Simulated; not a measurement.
# BGeH5S: rigid scan of one bond length in Python

How does the energy of BGeH5S change as one bond is stretched? Aim: a rigid scan of one bond length, for BGeH5S, run from a script. SMILES: B[S][GeH3].

Computed with an electronic-structure code, driven from Python. Level of theory: CAM-B3LYP/def2-SVP.

**1. The structure**

Bond lengths: B1–S2 1.819 Å, S2–Ge3 2.210 Å, B1–H4 1.138 Å, B1–H5 1.209 Å, Ge3–H6 1.565 Å, Ge3–H7 1.604 Å, Ge3–H8 1.486 Å. Angles: B1–S2–Ge3 90.6°, S2–B1–H4 121.3°, S2–B1–H5 121.9°, H4–B1–H5 116.7°, S2–Ge3–H6 109.5°, S2–Ge3–H7 108.5°, S2–Ge3–H8 110.9°, H6–Ge3–H7 107.5°, H6–Ge3–H8 111.3°, H7–Ge3–H8 109.2°.

No structure file is read: the coordinates are typed or built in the script.

**2. The script**

Contents of scan_bgeh5s.py:

```python
'''Potential curve of BGeH5S along one bond.'''

import warnings

import dft as az
import numpy as np

params = {
    'basis_set': 'def2-SVP',
    'functional': 'cam_b3lyp',
}

GEOMETRY = '''
B    -0.82320    0.93790   -1.05940
S     0.85300    0.25630   -1.24270
Ge    0.68610   -0.74810    0.71840
H    -1.73250    0.38760   -1.46650
H    -1.02040    2.02960   -0.57760
H     0.50010    0.32620    1.84090
H     2.06090   -1.51940    1.01310
H    -0.43170   -1.72710    0.71790
'''

warnings.simplefilter('ignore', az.DeckWarning)

system = az.Crystal.molecule()
for line in GEOMETRY.strip().splitlines():
    symbol, *xyz = line.split()
    system = system.atom(symbol, [float(v) for v in xyz])

symbols = [site.symbol for site in system.cartesian_sites]
start = np.array([site.position_ang for site in system.cartesian_sites])
axis = (start[1] - start[2]) / np.linalg.norm(start[1] - start[2])
moving = [0, 1, 3, 4]
lengths, energies = [1.88, 2.03, 2.21, 2.43, 2.76, 3.31, 3.98, 4.86], []
for length in lengths:
    xyz = start.copy()
    xyz[moving] += (length - np.linalg.norm(start[1] - start[2])) * axis
    point = az.Crystal.molecule()
    for symbol, place in zip(symbols, xyz):
        point = point.atom(symbol, place.tolist())
    base = (
        point.calculation()
        .basis(gaussian=params['basis_set'])
        .functional(params['functional'])
        .spin('collinear')
    )
    rep = base.run().report
    energies.append(rep['free_energy_ev'])
    print(f'r = {length:6.3f} A  E = {energies[-1]:.5f} eV  <S^2> = {abs(rep["mean_field"]["state"]["spin_squared"]):.3f}')

print('energy above the lowest point (eV):', [round(e - min(energies), 3) for e in energies])
```

**3. The input behind the calls**

The package turns the script's settings into the engine's input (first run):

```yaml
crystal:
  periodic: [false, false, false]
  atoms:
    - { symbol: B, position_ang: [-0.8480997404385807, 0.7880539886368456, -0.766824320107246] }
    - { symbol: S, position_ang: [0.8281002595614193, 0.10645398863684558, -0.950124320107246] }
    - { symbol: Ge, position_ang: [0.6861, -0.7481, 0.7184] }
    - { symbol: H, position_ang: [-1.7573997404385806, 0.2377539886368456, -1.173924320107246] }
    - { symbol: H, position_ang: [-1.0452997404385806, 1.8797539886368455, -0.28502432010724604] }
    - { symbol: H, position_ang: [0.5001, 0.3262, 1.8409] }
    - { symbol: H, position_ang: [2.0609, -1.5194, 1.0131] }
    - { symbol: H, position_ang: [-0.4317, -1.7271, 0.7179] }
basis:
  gaussian:
    orbitals: def2-SVP
hamiltonian:
  xc: cam_b3lyp
magnetization:
  spin_polarized: true
```

**4. Running it**

The run is started by

```sh
$ python scan_bgeh5s.py
```

The program printed:

```text
r =  1.880 A  E = -68101.41611 eV  <S^2> = 0.000
r =  2.030 A  E = -68102.52432 eV  <S^2> = 0.000
r =  2.210 A  E = -68102.92487 eV  <S^2> = 0.000
r =  2.430 A  E = -68102.73835 eV  <S^2> = 0.000
r =  2.760 A  E = -68101.95799 eV  <S^2> = 0.000
r =  3.310 A  E = -68100.57831 eV  <S^2> = 0.395
r =  3.980 A  E = -68100.58569 eV  <S^2> = 1.006
r =  4.860 A  E = -68100.59442 eV  <S^2> = 1.006
energy above the lowest point (eV): [1.509, 0.401, 0.0, 0.187, 0.967, 2.347, 2.339, 2.33]
```

Run time: 99 s. Hardware: 1 thread of Arm Neoverse V1, shared host; peak memory 0.39 GiB.

**5. Inputs of later runs**

The engine's inputs for some of the other runs:

Run 4, against run 1:

```diff
@@ -4,2 +4,2 @@
-    - { symbol: B, position_ang: [-0.8480997404385807, 0.7880539886368456, -0.766824320107246] }
-    - { symbol: S, position_ang: [0.8281002595614193, 0.10645398863684558, -0.950124320107246] }
+    - { symbol: B, position_ang: [-0.8065571113115698, 1.0380564853125187, -1.2549564350322384] }
+    - { symbol: S, position_ang: [0.8696428886884302, 0.3564564853125186, -1.4382564350322384] }
@@ -7,2 +7,2 @@
-    - { symbol: H, position_ang: [-1.7573997404385806, 0.2377539886368456, -1.173924320107246] }
-    - { symbol: H, position_ang: [-1.0452997404385806, 1.8797539886368455, -0.28502432010724604] }
+    - { symbol: H, position_ang: [-1.7158571113115697, 0.48775648531251864, -1.6620564350322384] }
+    - { symbol: H, position_ang: [-1.0037571113115697, 2.1297564853125186, -0.7731564350322385] }
```

Run 7, against run 1:

```diff
@@ -4,2 +4,2 @@
-    - { symbol: B, position_ang: [-0.8480997404385807, 0.7880539886368456, -0.766824320107246] }
-    - { symbol: S, position_ang: [0.8281002595614193, 0.10645398863684558, -0.950124320107246] }
+    - { symbol: B, position_ang: [-0.689482429226357, 1.7426089759439605, -2.630601486184489] }
+    - { symbol: S, position_ang: [0.9867175707736429, 1.0610089759439605, -2.813901486184489] }
@@ -7,2 +7,2 @@
-    - { symbol: H, position_ang: [-1.7573997404385806, 0.2377539886368456, -1.173924320107246] }
-    - { symbol: H, position_ang: [-1.0452997404385806, 1.8797539886368455, -0.28502432010724604] }
+    - { symbol: H, position_ang: [-1.598782429226357, 1.1923089759439605, -3.0377014861844893] }
+    - { symbol: H, position_ang: [-0.8866824292263571, 2.8343089759439604, -2.1488014861844893] }
```

Run 8, against run 1:

```diff
@@ -4,2 +4,2 @@
-    - { symbol: B, position_ang: [-0.8480997404385807, 0.7880539886368456, -0.766824320107246] }
-    - { symbol: S, position_ang: [0.8281002595614193, 0.10645398863684558, -0.950124320107246] }
+    - { symbol: B, position_ang: [-0.6230142226231395, 2.142612970625037, -3.411612870064477] }
+    - { symbol: S, position_ang: [1.0531857773768605, 1.4610129706250372, -3.5949128700644772] }
@@ -7,2 +7,2 @@
-    - { symbol: H, position_ang: [-1.7573997404385806, 0.2377539886368456, -1.173924320107246] }
-    - { symbol: H, position_ang: [-1.0452997404385806, 1.8797539886368455, -0.28502432010724604] }
+    - { symbol: H, position_ang: [-1.5323142226231394, 1.5923129706250372, -3.818712870064477] }
+    - { symbol: H, position_ang: [-0.8202142226231395, 3.2343129706250373, -2.929812870064477] }
```

**6. The runs side by side**

One row for each of the 8 runs:

```csv
run,distance (Å),energy from run 3 (eV),<S²>,SCF cycles,CPU time (s)
1,1.88,1.5088,0.00,16,5.6
2,2.03,0.4006,0.00,15,5.5
3,2.21,0.0000,0.00,16,5.8
4,2.43,0.1865,0.00,16,5.8
5,2.76,0.9669,0.00,19,6.1
6,3.31,2.3466,0.40,84,37
7,3.98,2.3392,1.01,75,21
8,4.86,2.3305,1.01,50,11
```

**7. Outcome**

| quantity | value |
| --- | --- |
| runs compared | 8 |
| range of energy | 2.347 eV |
| lowest point, distance (Å) | 2.21 |

**Reading.** The curve has its lowest point inside the range, at 2.21. The ends stand 1.51 and 2.33 eV above it. In CPU time, run 6 (distance 3.31) cost about 6.8 times as much as run 2 (distance 2.03). What to keep in mind:
- The rest of the molecule is held rigid at a force-field or estimated start geometry, and the basis set is modest; single-reference methods fail as a bond breaks.
